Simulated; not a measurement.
**CH3BFNO (SMILES NC1(F)BO1) at 5 levels**

We compute a comparison of 5 runs (HF/STO-3G, B2PLYP/6-31G*, PBE-QIDH/6-31G*, SVWN5/6-31G*, BCCD(T)/6-31G*) of CH3BFNO. 

The calculation is run with an electronic-structure code.

151 further runs of the same task are left out: 151 set aside as unsound or not needed.

## (1) The molecule

The species is CH3BFNO (8 atoms), meant as a singlet with charge 0. SMILES: `NC1(F)BO1`. One bond was lengthened or shortened from a relaxed shape.

Bond lengths: N1–C2 1.595 Å, C2–F3 1.372 Å, C2–B4 1.510 Å, C2–O5 1.462 Å, B4–O5 1.335 Å, N1–H6 1.009 Å, N1–H7 1.013 Å, B4–H8 1.182 Å. Some angles: N1–C2–F3 113.8°, N1–C2–B4 127.1°, N1–C2–O5 115.3°, F3–C2–B4 118.6°, F3–C2–O5 108.3°, B4–C2–O5 53.3°, C2–B4–O5 61.5°, C2–O5–B4 65.2°, C2–N1–H6 112.2°, C2–N1–H7 112.6°.

## (2) The energy at HF/STO-3G (run 1)

The input, in.yaml:

```yaml
basis:
  gaussian: {orbitals: STO-3G}
crystal:
  periodic: [false, false, false]
  atoms:
    - {symbol: "N", position_ang: [-0.503778, 1.329872, 0.255742]}
    - {symbol: C, position_ang: [0.054100, -0.061200, -0.289600]}
    - {symbol: F, position_ang: [0.122100, -0.132700, -1.658300]}
    - {symbol: B, position_ang: [0.337600, -1.307200, 0.515100]}
    - {symbol: O, position_ang: [1.346900, -0.473000, 0.255300]}
    - {symbol: H, position_ang: [-1.512278, 1.351572, 0.282542]}
    - {symbol: H, position_ang: [-0.148078, 2.123072, -0.265058]}
    - {symbol: H, position_ang: [0.177200, -2.343100, 1.061900]}
hamiltonian: {xc: hf}
accuracy: high
output: {orbitals: {seedname: orbitals}}
```

Run with:

```bash
dft run in.yaml --threads 1 --pin off --max-ram 3480MiB --events-out events.jsonl --progress --plain --runs-dir runs
```

Output:

```text
Warning: RAYON_NUM_THREADS=1 ignored (pool sized by the plan → 1); use --threads N
Functional definition: HF
  name "HF"
  exchange = exact_x
  correlation = 0
588 factors; integrals over basis functions are off by at most 4.9e-9 eV
mean field evaluation 1: about -7862.7873 eV, gradient 3.4e1 eV
mean field evaluation 2: about -7862.9816 eV, gradient 3.4e1 eV
mean field evaluation 4: about -7867.1207 eV, gradient 3.1e0 eV
mean field evaluation 8: about -7867.1675 eV, gradient 3.5e-4 eV
mean field -7867.16750347 eV, -289.1130731949 hartree, gradient 2.2e-8 eV, S^2 0.000000; 0 other end points of the search recorded, 0 dependent functions left out
reference -7867.16750347 eV, -289.1130731949 hartree; 19, 19 occupied and 9, 9 virtual orbitals, 588 factors
Total energy: -7867.16750347 eV, -289.1130731949 hartree
```

Wall time 0.24 s (1 thread of Arm Neoverse V2, shared host).

## (3) A single-point energy at B2PLYP/6-31G(d) (spherical functions) (run 2)

The input, molecule.yaml:

```yaml
crystal:
  periodic: [false, false, false]
  atoms:
    - {symbol: "N", position_ang: [-0.503778, 1.329872, 0.255742]}
    - {symbol: C, position_ang: [0.054100, -0.061200, -0.289600]}
    - {symbol: F, position_ang: [0.122100, -0.132700, -1.658300]}
    - {symbol: B, position_ang: [0.337600, -1.307200, 0.515100]}
    - {symbol: O, position_ang: [1.346900, -0.473000, 0.255300]}
    - {symbol: H, position_ang: [-1.512278, 1.351572, 0.282542]}
    - {symbol: H, position_ang: [-0.148078, 2.123072, -0.265058]}
    - {symbol: H, position_ang: [0.177200, -2.343100, 1.061900]}
basis:
  gaussian:
    orbitals: 6-31G_st_-spherical.json
output: {orbitals: {seedname: orbitals}}
hamiltonian:
  xc: {name: B2PLYP}
correlation:
  frozen_orbitals: {B: 1, C: 1, F: 1, H: 0, "N": 1, O: 1}
accuracy: high
magnetization:
  spin_polarized: false
```

The basis set 6-31G* is read from a file made from the Basis Set Exchange's data (not shown).

Run with:

```bash
dft run molecule.yaml --threads 1 --pin off --max-ram 3480MiB --events-out events.jsonl --progress --plain --runs-dir runs
```

Output:

```text
Warning: RAYON_NUM_THREADS=1 ignored (pool sized by the plan → 1); use --threads N
Functional definition: B2PLYP
  name "B2PLYP"
  parameter a = 0.53
  parameter c = 0.27
  exchange = (1 - a)*b88_x + a*exact_x
  correlation = (1 - c)*lyp_c + c*(mp2_os + mp2_ss)
1793 factors; integrals over basis functions are off by at most 3.2e-9 eV
mean field evaluation 1: about -7996.4836 eV, gradient 4.8e1 eV
mean field evaluation 2: about -7996.5351 eV, gradient 4.8e1 eV
mean field evaluation 4: about -8000.7362 eV, gradient 6.8e0 eV
mean field evaluation 8: about -8000.8262 eV, gradient 5.0e-1 eV
mean field evaluation 16: about -8000.8269 eV, gradient 2.2e-4 eV
mean field -8000.82688953 eV, -294.0249650352 hartree, gradient 1.8e-8 eV, S^2 0.000000; 0 other end points of the search recorded, 0 dependent functions left out
5 core orbitals not correlated: weight in the atoms' cores, before any rotation towards them, 1.000 or more for the frozen orbitals, at most 0.000 for the correlated occupied ones
reference -8000.82690991 eV, -294.0249657838 hartree; 14, 14 occupied and 57, 57 virtual orbitals, 1793 factors
second order -23.80674407 eV of doubles, -0.00000000 eV of singles
Total energy: -8007.25473080 eV, -294.2611838448 hartree
```

Wall time 9.6 s (1 thread of Arm Neoverse V2, shared host); peak memory 0.23 GiB.

Run 3 isn't shown in full; the table further down has it.

## (4) The energy at SVWN5/6-31G(d) (spherical functions) (run 4)

The input, job.yaml:

```yaml
crystal:
  periodic: [false, false, false]
  atoms:
    - {symbol: N, position_ang: [-0.503778, 1.329872, 0.255742]}
    - {symbol: C, position_ang: [0.054100, -0.061200, -0.289600]}
    - {symbol: F, position_ang: [0.122100, -0.132700, -1.658300]}
    - {symbol: B, position_ang: [0.337600, -1.307200, 0.515100]}
    - {symbol: O, position_ang: [1.346900, -0.473000, 0.255300]}
    - {symbol: H, position_ang: [-1.512278, 1.351572, 0.282542]}
    - {symbol: H, position_ang: [-0.148078, 2.123072, -0.265058]}
    - {symbol: H, position_ang: [0.177200, -2.343100, 1.061900]}
basis:
  gaussian: {orbitals: 6-31G_st_-spherical.json}
hamiltonian: {xc: {name: SVWN5}}
accuracy: high
output: {orbitals: {seedname: orbitals}}
```

The basis set 6-31G* is read from a file made from the Basis Set Exchange's data (not shown).

Run with:

```bash
dft run job.yaml --threads 1 --pin off --max-ram 3480MiB --events-out events.jsonl --progress --plain --runs-dir runs
```

Output:

```text
Warning: RAYON_NUM_THREADS=1 ignored (pool sized by the plan → 1); use --threads N
Functional definition: SVWN5
  name "SVWN5"
  exchange = slater_x
  correlation = vwn5_c
1793 factors; integrals over basis functions are off by at most 3.2e-9 eV
mean field evaluation 1: about -7946.2265 eV, gradient 6.1e1 eV
mean field evaluation 2: about -7922.4097 eV, gradient 1.2e2 eV
mean field evaluation 4: about -7953.2990 eV, gradient 9.6e0 eV
mean field evaluation 8: about -7953.4713 eV, gradient 3.2e-1 eV
mean field evaluation 16: about -7953.4715 eV, gradient 2.4e-5 eV
mean field -7953.47148855 eV, -292.2846861477 hartree, gradient 8.4e-8 eV, S^2 0.000000; 0 other end points of the search recorded, 0 dependent functions left out
reference -7953.47149069 eV, -292.2846862263 hartree; 19, 19 occupied and 57, 57 virtual orbitals, 1793 factors
Total energy: -7953.47149069 eV, -292.2846862263 hartree
```

It took 3.6 s on 1 thread of Arm Neoverse V2, shared host; peak memory 0.19 GiB.

## (5) A single-point energy at BCCD(T)/6-31G(d) (spherical functions) (run 5)

The input, input.yaml:

```yaml
crystal:
  periodic: [false, false, false]
  atoms:
    - {symbol: N, position_ang: [-0.503778, 1.329872, 0.255742]}
    - {symbol: C, position_ang: [0.054100, -0.061200, -0.289600]}
    - {symbol: F, position_ang: [0.122100, -0.132700, -1.658300]}
    - {symbol: B, position_ang: [0.337600, -1.307200, 0.515100]}
    - {symbol: O, position_ang: [1.346900, -0.473000, 0.255300]}
    - {symbol: H, position_ang: [-1.512278, 1.351572, 0.282542]}
    - {symbol: H, position_ang: [-0.148078, 2.123072, -0.265058]}
    - {symbol: H, position_ang: [0.177200, -2.343100, 1.061900]}
basis:
  gaussian: {orbitals: 6-31G_st_-spherical.json}
correlation: {method: bccd_t, frozen_orbitals: {B: 1, C: 1, F: 1, H: 0, "N": 1, O: 1}}
accuracy: high
scf: {omitted_lower_state_checks: [cluster_reference, increment]}
```

The basis set 6-31G* is read from a file made from the Basis Set Exchange's data (not shown).

Run with:

```bash
dft run input.yaml --threads 1 --pin off --max-ram 3480MiB --events-out events.jsonl --progress --plain --runs-dir runs
```

Output:

```text
Warning: RAYON_NUM_THREADS=1 ignored (pool sized by the plan → 1); use --threads N
[... 4 set-up lines as earlier in the session ...]
these checks for a lower state are left out or cut short: cluster_reference, increment
1793 factors; integrals over basis functions are off by at most 3.2e-9 eV
mean field evaluation 1: about -7968.9341 eV, gradient 4.2e1 eV
mean field evaluation 2: about -7969.0265 eV, gradient 4.2e1 eV
mean field evaluation 4: about -7972.8664 eV, gradient 4.1e0 eV
mean field evaluation 8: about -7972.9333 eV, gradient 4.1e-1 eV
mean field -7972.93429560 eV, -292.9999311143 hartree, gradient 6.3e-8 eV, S^2 0.000000; 0 other end points of the search recorded, 0 dependent functions left out
5 core orbitals not correlated: weight in the atoms' cores, before any rotation towards them, 1.000 or more for the frozen orbitals, at most 0.000 for the correlated occupied ones
reference -7972.93429560 eV, -292.9999311143 hartree; 14, 14 occupied and 57, 57 virtual orbitals, 1793 factors
second order -19.35654221 eV of doubles, -0.00000000 eV of singles
cycle   1  -19.31458468 eV  change    4.2e-2 eV  update   1.2e-1
cycle   2  -19.81842403 eV  change   -5.0e-1 eV  update   4.2e-2
cycle   3  -19.97145489 eV  change   -1.5e-1 eV  update   2.1e-2
cycle   4  -19.96102200 eV  change    1.0e-2 eV  update   6.3e-3
cycle   5  -19.95306793 eV  change    8.0e-3 eV  update   2.7e-3
cycle   6  -19.95292782 eV  change    1.4e-4 eV  update   1.0e-3
cycle   7  -19.95231476 eV  change    6.1e-4 eV  update   4.1e-4
cycle   8  -19.95188638 eV  change    4.3e-4 eV  update   1.2e-4
cycle   9  -19.95191371 eV  change   -2.7e-5 eV  update   4.8e-5
cycle  10  -19.95195863 eV  change   -4.5e-5 eV  update   2.1e-5
cycle  11  -19.95194761 eV  change    1.1e-5 eV  update   8.9e-6
cycle  12  -19.95195984 eV  change   -1.2e-5 eV  update   4.4e-6
cycle  13  -19.95195717 eV  change    2.7e-6 eV  update   1.6e-6
cycle  14  -19.95195730 eV  change   -1.2e-7 eV  update   6.7e-7
cycle  15  -19.95195789 eV  change   -6.0e-7 eV  update   2.4e-7
cycle  16  -19.95195792 eV  change   -2.4e-8 eV  update   1.0e-7
cycle  17  -19.95195792 eV  change   -1.3e-9 eV  update   5.2e-8
cycle  18  -19.95195790 eV  change    1.8e-8 eV  update   3.3e-8
cycle  19  -19.95195816 eV  change   -2.6e-7 eV  update   1.3e-7
cycle  20  -19.95195812 eV  change    4.0e-8 eV  update   3.2e-8
cycle  21  -19.95195814 eV  change   -2.3e-8 eV  update   1.0e-8
cycle  22  -19.95195814 eV  change   5.5e-10 eV  update   4.3e-9
cycle  23  -19.95195814 eV  change   6.6e-11 eV  update   1.8e-9
perturbative correction -0.66614200 eV, -0.0244802668 hartree
Total energy: -7993.55239574 eV, -293.7576323189 hartree
Checks for a lower state left out: cluster_reference, increment
```

It took 25 s on 1 thread of Arm Neoverse V2, shared host; peak memory 0.55 GiB.

## (6) All runs side by side

| run | level | frozen core orbitals | energy (Eh) | HOMO energy (eV) | LUMO energy (eV) | HOMO–LUMO gap (eV) | wall time |
| --- | --- | --- | --- | --- | --- | --- | --- |
| 1 | HF/STO-3G | – | -289.113073 | -9.07 | 7.31 | 16.38 | 0.24 s |
| 2 | B2PLYP/6-31G* (spherical functions) | 5 | -294.261184 | -9.02 | 1.06 | 10.08 | 9.6 s |
| 3 | PBE-QIDH/6-31G* (spherical functions) | 5 | -294.090217 | -10.19 | 1.66 | 11.85 | 9 s |
| 4 | SVWN5/6-31G* (spherical functions) | – | -292.284686 | -5.91 | -1.71 | 4.20 | 3.6 s |
| 5 | BCCD(T)/6-31G* (spherical functions) | 5 | -293.757632 | – | – | – | 25 s |

## (7) Summary of results

| quantity | value |
| --- | --- |
| run 5: total energy | -293.75763 Eh |
| run 5: correlation energy (5 core orbitals frozen) | -757.7 mEh |
| run 5: (T) correction | -24.48 mEh |

What this shows: Over runs 1, 2, 3, 4 the HOMO–LUMO gap runs from 4.20 eV (SVWN5/6-31G*) to 16.38 eV (HF/STO-3G). The two ends differ in method and basis. Totals of different functionals can't be ranked against each other. In run 1 the basis is minimal, so the values are rough. All runs together took 47 s, the longest 25 s.
